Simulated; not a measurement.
# Ba3C: which structure is lowest, part 2 of 4

Which of 2 starting structures gives the lowest energy for Ba3C? Each is relaxed alike.

DFT PBE, scalar-relativistic, plane waves, PAW.

### Step 4. Changed: ecutwfc 36.7 Ry, mixing.algorithm broyden, mixing.beta 0.7, mixing.ndim 16

Contents of input.yaml:

```yaml
crystal:
  lattice:
    - [5.0722588159, 0.0, 0.0]
    - [0.0, 5.0722588159, 0.0]
    - [0.0, 0.0, 5.0722588159]
  atoms:
    - { symbol: Ba, position: [0.0, 0.5, 0.5] }
    - { symbol: Ba, position: [0.5, 0.0, 0.5] }
    - { symbol: Ba, position: [0.5, 0.5, 0.0] }
    - { symbol: C, position: [0.0, 0.0, 0.0] }
basis:
  ecutwfc: "36.7 Ry"
kpoints:
  mp_grid: { grid: [10, 10, 10] }
hamiltonian:
  xc: pbe
scf:
  occupations: { method: gaussian, width: 0.1 }
  mixing: { algorithm: broyden, beta: 0.7, ndim: 16 }
output:
  forces: true
  eigenvalues: true
  stress: true
```

Command:

```bash
dft run input.yaml --threads 1 --pin off --max-ram 2560MiB --backend cpu --events-out ev --progress --plain --runs-dir out
```

Log:

```text
Warning: RAYON_NUM_THREADS=1 ignored (pool sized by the plan → 1); use --threads N
Engine: dft, aarch64-unknown-linux-gnu
Pseudopotentials: kind: paw
Pseudopotential: Ba, paw, valence charge 10, recommended cutoff 420 eV (normal), Ba.paw
Pseudopotential: C, paw, valence charge 4, recommended cutoff 420 eV (normal), C.paw
Functional definition: PBE
  parameter kappa = 0.804
  parameter beta = 0.06672455060314922
  exchange = pbe_x(kappa = kappa, mu = beta*pi^2/3)
  correlation = pbe_c(beta = beta)
Crystal: 4 atoms, lattice volume = 130.498 Å³
Basis set: ecut = 499.3289376138798 eV, 3287 PW (Γ), exchange–correlation on 80×80×80 points (8 copies of the dense FFT grid, shifted against one another)
Bands: 21, of which v1, the nominal top of the filled ones, is band 17 counted from 1 (16 counted from 0)
Symmetry: 48 space group operations
Space group: Pm-3m (ITA 221), of the structure as read, at distance tolerance 5.1e-5 Å
k-points: 56 of 1000
Non-local potential: Ba, projectors of the file, l = 0: 3, l = 1: 2, l = 2: 2, l = 3: 2
Non-local potential: C, projectors of the file, l = 0: 2, l = 1: 2, l = 2: 1
PAW form: soft (Blöchl's): semilocal exchange-correlation on the pseudo side does not see the compensation charge
PAW one-centre angular grid: Ba, 194 points (default); XC on 64 Gauss nodes
PAW one-centre angular grid: C, 110 points (default); XC on 64 Gauss nodes
Initial density: superposition of atomic densities (neutral atoms: chi_scale 0, normalization atom), corrected by the library's trained network
Initial wavefunctions: pseudopotential atomic-orbital guess
Functional: x = pbe(κ = 0.804, μ = 0.2195149727645171), c = pbe(β = 0.06672455060314922)
SCF iter   1: F=—  HF=-18095.070376 eV  |F-HF|=—  |Δ(HF+E_count)|=         —  Δρ=3.57e-3  dr2=5.55e-2  ethr=1.77e-3  ⟨swp⟩=10.7  Hψ=7385  notcnv=0
preconditioner: auto → Kerker (q_TF=auto, 2.180 Å⁻¹)  [metal: Δε(μ)=0.026 eV  Ē_g=10.657 eV  σ=0.100 eV  W_gap=0.15  n_scr=26 (ndim 16)  ℏωp=17.2 eV  f_vac=0.000  D(μ)=2.55/eV (n_scr^D=18)]
SCF iter   2: F=—  HF=-18095.059498 eV  |F-HF|=—  |Δ(HF+E_count)|=   1.09e-2  Δρ=1.97e-3  dr2=1.82e-2  ethr=1.63e-4  ⟨swp⟩=1.2  Hψ=1636  notcnv=0  κ⁻¹=1.0e0(r=1)
SCF iter   3: F=—  HF=-18095.054265 eV  |F-HF|=—  |Δ(HF+E_count)|=   5.23e-3  Δρ=4.83e-4  dr2=5.79e-4  ethr=5.35e-5  ⟨swp⟩=2.5  Hψ=2016  notcnv=0  κ⁻¹=1.7e-2(r=2)
SCF iter   4: F=—  HF=-18095.054224 eV  |F-HF|=—  |Δ(HF+E_count)|=   4.02e-5  Δρ=2.35e-4  dr2=7.42e-5  ethr=1.70e-6  ⟨swp⟩=2.0  Hψ=1393  notcnv=0  κ⁻¹=1.8e-3(r=3)
SCF iter   5: F=—  HF=-18095.054232 eV  |F-HF|=—  |Δ(HF+E_count)|=   7.56e-6  Δρ=4.74e-5  dr2=5.36e-6  ethr=2.18e-7  ⟨swp⟩=2.0  Hψ=1935  notcnv=0  κ⁻¹=2.0e-4(r=4)
SCF iter   6: F=—  HF=-18095.054232 eV  |F-HF|=—  |Δ(HF+E_count)|=   3.90e-7  Δρ=2.13e-5  dr2=5.04e-7  ethr=1.58e-8  ⟨swp⟩=2.5  Hψ=2060  notcnv=0  κ⁻¹=9.2e-6(r=5)
SCF iter   7: F=-18095.054232 eV  HF=-18095.054232 eV  |F-HF|=4.79e-9  |Δ(HF+E_count)|=   2.39e-7  Δρ=3.87e-6  dr2=1.49e-8  ethr=2.94e-10  ⟨swp⟩=6.8  Hψ=6126  notcnv=0
SCF 1 converged in 7 iterations: F = -18095.054232 eV  dr2 = 1.49e-8
SCF converged after 7 iterations
Stability not checked: this state was not tested for a lower state beside it, because the mixer in use, unlike msr1, does not test its closes by its own steps (another_mixer; see scf.mixing.algorithm and scf.lower_state_search)
Free energy (F): -18095.054232 eV
Harris-Foulkes:  -18095.054232 eV  (|F-HF|=4.79e-9)
Internal energy: -18095.040050 eV  (E = F + TS)
E sigma→0 (E₀):  -18095.047141 eV
Entropy (-TS):   -0.014181 eV (-3.545 meV/atom)
Fermi energy:    9.445410 eV
--- Per-component energies (eV) ---
  E_band       = -118.415090
  E_kinetic    = 585.890736
  E_local      = -847.486806  (includes V_loc(G=0)·N_el)
  E_nonlocal   = 199.905764
  E_hartree    = 259.992154
  E_xc         = -550.249048
  E_vxc        = -464.261065  (∫ρ·V_xc dr)
  E_paw        = -15775.869934  (= ΣΔE_a)
  E_vpaw       = -112.446837  (= ΣTr[D̂ρ^β])
  E_aug_tail   = -0.000001  (compensation charges beyond the density's cutoff)
  E_ewald      = -1967.222917
  E_smearing   = -0.014181  (= −TS)
  E_closure    = -0.000000  (closes the sum)
  Σ components = -18095.054232   (vs F -18095.054232, Δ=0.00e0)
--- Forces (eV/Å), atoms counted from 1 ---
  atom   1  Ba     0.00000000    -0.00000000     0.00000000
  atom   2  Ba     0.00000000    -0.00000000     0.00000000
  atom   3  Ba    -0.00000000     0.00000000    -0.00000000
  atom   4  C      0.00000000     0.00000000     0.00000000
  max |Σ_I F_I| component: 9.63e-30 eV/Å
--- Stress (GPa, compression-positive) ---
        0.049234       0.000000       0.000000
       -0.000000       0.049234       0.000000
        0.000000       0.000000       0.049234
  P = ⅓ Tr σ = 0.0492 GPa (0.492 kbar)
--- Band table (eV; the first three rows and the last of 56) ---
  k-point 0: bands = ["-19.3192", "-18.8101", "-18.8101", "-5.2542", "-5.2542", "-5.2542", "-4.0159", "-4.0159", "-4.0159", "-3.4577", "-3.4577", "-3.4577", "1.5628", "7.0513", "9.1372", "9.1372", "9.1372", "9.2717", "9.2717", "9.6885", "9.6885"]
  k-point 1: bands = ["-19.3086", "-18.8217", "-18.8099", "-5.2324", "-5.2324", "-5.2217", "-4.0275", "-4.0275", "-4.0237", "-3.5197", "-3.4784", "-3.4784", "1.5922", "7.1671", "8.9578", "9.1274", "9.1274", "9.1653", "9.3855", "9.6412", "9.7728"]
  k-point 2: bands = ["-19.2783", "-18.8547", "-18.8092", "-5.1706", "-5.1706", "-5.1252", "-4.0652", "-4.0652", "-4.0441", "-3.6913", "-3.5297", "-3.5297", "1.6688", "7.4945", "8.4344", "9.0720", "9.0720", "9.2438", "9.7146", "9.9178", "10.0634"]
  k-point 55: bands = ["-18.9766", "-18.9766", "-18.9766", "-5.9894", "-5.0527", "-5.0527", "-5.0527", "-3.5640", "-3.5640", "-3.3966", "-3.3966", "-3.3966", "1.6277", "8.9905", "8.9905", "8.9905", "9.4596", "9.4596", "9.4596", "10.5587", "11.6182"]
```

Run time: 14 s. Hardware: 1 thread of Arm Neoverse V1, shared host; peak memory 0.45 GiB.

| run | ending | energy change | pressure (GPa) | gap (eV) | force (eV/Å) | cycles | time |
| --- | --- | --- | --- | --- | --- | --- | --- |
| step 3 | converged | 0 | 0.0 | 0.00 | 0.00 | - | 56 s |
| variant | converged | -0.7 meV/atom | 0.0 | 0.00 | 0.00 | 7 | 14 s |

Changing the cutoff and mixing moves the energy by -0.7 meV/atom. More plane waves (499.329 against 420 eV) lower the energy, so the reference carries about that much basis error.

### Step 5. Second relaxation (candidate A)

Contents of input.yaml:

```yaml
crystal:
  lattice:
    - [5.0722588159, 0.0, 0.0]
    - [0.0, 5.0722588159, 0.0]
    - [0.0, 0.0, 5.0722588159]
  atoms:
    - { symbol: Ba, position: [0.0, 0.5, 0.5] }
    - { symbol: Ba, position: [0.5, 0.0, 0.5] }
    - { symbol: Ba, position: [0.5, 0.5, 0.0] }
    - { symbol: C, position: [0.0, 0.0, 0.0] }
basis:
  ecutwfc: 420
kpoints:
  mp_grid: { grid: [10, 10, 10] }
hamiltonian:
  xc: pbe
scf:
  occupations: { method: gaussian, width: 0.1 }
output:
  forces: true
  stress: true
  eigenvalues: true
  write_density: true
  write_potential: true
  elf: true
  volumetric_format: npy
relax:
  adjacent_minimum: "off"
  f_tol: 0.01
  max_steps: 80
  cell: { stress_tol: 0.05 }
```

Command:

```bash
dft run input.yaml --threads 1 --pin off --max-ram 2560MiB --backend cpu --events-out ev --progress --plain --runs-dir out
```

Log (excerpt; [...] marks lines left out):

```text
Warning: RAYON_NUM_THREADS=1 ignored (pool sized by the plan → 1); use --threads N
[...]
[... 4 set-up lines as earlier in the session ...]
[...]
Crystal: 4 atoms, lattice volume = 130.498 Å³
[...]
--- Relaxed structure (1 steps of the walk, 1 accepted, 1 SCFs on fresh bases) ---
  F+E_penalty+E_count = -18095.05140961 eV   max|allowed force component| = 1.415e-29 eV/Å   (the final SCF, on the basis selected at the relaxed cell)
  cell:  # Å, volume = 130.4981 Å³
    - [5.0722588159, 0.0, 0.0]
    - [0.0, 5.0722588159, 0.0]
    - [0.0, 0.0, 5.0722588159]
  atoms:
    - { symbol: Ba, position: [0.0, 0.5, 0.5] }
    - { symbol: Ba, position: [0.5, 0.0, 0.5] }
    - { symbol: Ba, position: [0.5, 0.5, 0.0] }
    - { symbol: C, position: [0.0, 0.0, 0.0] }
```

Wall time 25 s (1 thread of Arm Neoverse V1, shared host); peak memory 0.44 GiB.

The steps of the relaxation:

| step | E - E(step 1) (eV/cell) | largest force component (eV/Å) | pressure (GPa) | volume (Å³) |
| --- | --- | --- | --- | --- |
| 1 | 0.0000 | 0.0000 | 0.05 | 130.50 |
| 2 | 0.0000 | 0.0000 | 0.05 | 130.50 |

Step 1 is the start. Step 2 repeats the geometry before it on a plane-wave basis chosen anew for that cell, so its energy need not be comparable with the rows above.

|  | before | after | change |
| --- | --- | --- | --- |
| a (Å) | 5.072 | 5.072 | 0.0 % |
| b (Å) | 5.072 | 5.072 | 0.0 % |
| c (Å) | 5.072 | 5.072 | 0.0 % |
| volume (Å³/atom) | 32.62 | 32.62 | 0.0 % |
| shortest distance (Å) | 3.587 | 3.587 | 0.0 % |
| space group (0.01 Å) | Pm-3m | Pm-3m | same |

Forces and stress were held to the start's 48 operations: a distortion of lower symmetry was not tested.

Density in a lattice plane of the grid's cell (edges 5.07 and 5.07 Å, at 0.000 of the third edge), which holds Ba and C.

Ten even steps from '0' (0.04 e/Å³) to '9' (1.50 e/Å³):
```
998521000000000000012589
775311000000000000011357
432110000000000000001123
111000000000000000000011
000000000011111000000000
000000001234443210000000
000000013578887531000000
000000125788788752100000
000000136874347863100000
000000147862126874100000
000000136874347863100000
000000125788788752100000
000000013578887531000000
000000001234443210000000
000000000011111000000000
111000000000000000000011
432110000000000000001123
775311000000000000011357
998521000000000000012589
999531000000000000013599
```
Columns run along the first of these edges and rows up along the second, over one cell in 24 and 20 even steps from the bottom left corner. Atoms in the plane (fractional): Ba at (0.50, 0.50), C at (0.00, 0.00).

ELF in the same plane.

Ten even steps from '0' (0.02) to '9' (0.86):
```
358998754321112345789985
889987643210001234678998
999886431100000113468899
888764211111111111246788
776542111345654311124567
554321124789998742112345
443211258999999985211234
321101479986568997410112
211002589951015998520011
111002699820002899620011
211002589951015998520011
321101479986568997410112
443211258999999985211234
554321124789998742112345
776542111345654311124567
888764211111111111246788
999886431100000113468899
889987643210001234678998
358998754321112345789985
026998764322122346789962
```
Columns run along the first of these edges and rows up along the second, over one cell in 24 and 20 even steps from the bottom left corner. Atoms in the plane (fractional): Ba at (0.50, 0.50), C at (0.00, 0.00).

Both are smooth fields of the valence electrons: close to the nuclei they are not physical.

Maxima of ELF outside the ion cores: 0.83 in the shell around C, 0.8 Å from C; 0.74 between the atoms, 2.5 Å from Ba.

### Step 6. Candidate B: anti-BiF3 (D0_3) type (Fm-3m, No. 225)

The structure is cubic, space group Fm-3m (No. 225). Conventional cell: a = 8.198 Å, b = 8.198 Å, c = 8.198 Å, α = 90.00°, β = 90.00°, γ = 90.00°. Ba (site symmetry m-3m) has 8 Ba at 3.55 Å as nearest neighbours. Around Ba (site symmetry -43m) lie 4 Ba at 3.55 Å and 4 C at 3.55 Å. Around C (site symmetry m-3m) lie 8 Ba at 3.55 Å.

```xyz
4
Lattice="0.0000 4.0988 4.0988 4.0988 0.0000 4.0988 4.0988 4.0988 0.0000" Properties=species:S:1:pos:R:3 pbc="T T T"
Ba    4.0988    4.0988    4.0988
Ba    2.0494    2.0494    2.0494
Ba    6.1482    6.1482    6.1482
C     0.0000    0.0000    0.0000
```

### Step 7. Probe: one point at the start (candidate B)

Contents of input.yaml:

```yaml
crystal:
  lattice:
    - [0.0, 4.0987874102, 4.0987874102]
    - [4.0987874102, 0.0, 4.0987874102]
    - [4.0987874102, 4.0987874102, 0.0]
  atoms:
    - { symbol: Ba, position: [0.5, 0.5, 0.5] }
    - { symbol: Ba, position: [0.25, 0.25, 0.25] }
    - { symbol: Ba, position: [0.75, 0.75, 0.75] }
    - { symbol: C, position: [0.0, 0.0, 0.0] }
basis:
  ecutwfc: 420
kpoints:
  mp_grid: { grid: [4, 4, 4] }
hamiltonian:
  xc: pbe
scf:
  occupations: { method: gaussian, width: 0.1 }
  lower_state_search: "off"
output:
  forces: true
  stress: true
  eigenvalues: true
```

Command:

```bash
dft run input.yaml --threads 1 --pin off --max-ram 2560MiB --backend cpu --events-out ev --progress --plain --runs-dir out
```

Log (excerpt; [...] marks lines left out):

```text
[...]
SCF converged after 7 iterations
Free energy (F): -18094.256377 eV
[...]
E sigma→0 (E₀):  -18094.242043 eV
Entropy (-TS):   -0.028668 eV (-7.167 meV/atom)
Fermi energy:    9.213896 eV
[...]
--- Forces (eV/Å), atoms counted from 1 ---
  atom   1  Ba     0.00000000    -0.00000000     0.00000000
  atom   2  Ba     0.00000000    -0.00000000     0.00000000
  atom   3  Ba     0.00000000     0.00000000     0.00000000
[...]
--- Stress (GPa, compression-positive) ---
       -1.803658       0.000000      -0.000000
       -0.000000      -1.803658      -0.000000
        0.000000       0.000000      -1.803658
  P = ⅓ Tr σ = -1.8037 GPa (-18.037 kbar)
--- Band table (eV; the first three rows and the last of 8) ---
  k-point 0: bands = ["-20.1453", "-19.3700", "-19.3567", "-5.6483", "-5.6483", "-5.6483", "-4.9494", "-4.9494", "-4.9494", "-4.2136", "-4.2136", "-4.2136", "0.9734", "8.0347", "8.0347", "8.0347", "8.0751", "8.0751", "8.1467", "10.5970", "10.5970"]
[...]
```

It took 2.1 s on 1 thread of Arm Neoverse V1, shared host; peak memory 0.35 GiB.

The probe gives pressure -1.8 GPa, largest force 0.00 eV/Å, gap on this mesh none (metal). The gap decides the next run's mesh: 10×10×10 points.

[end of part 2 of 4]
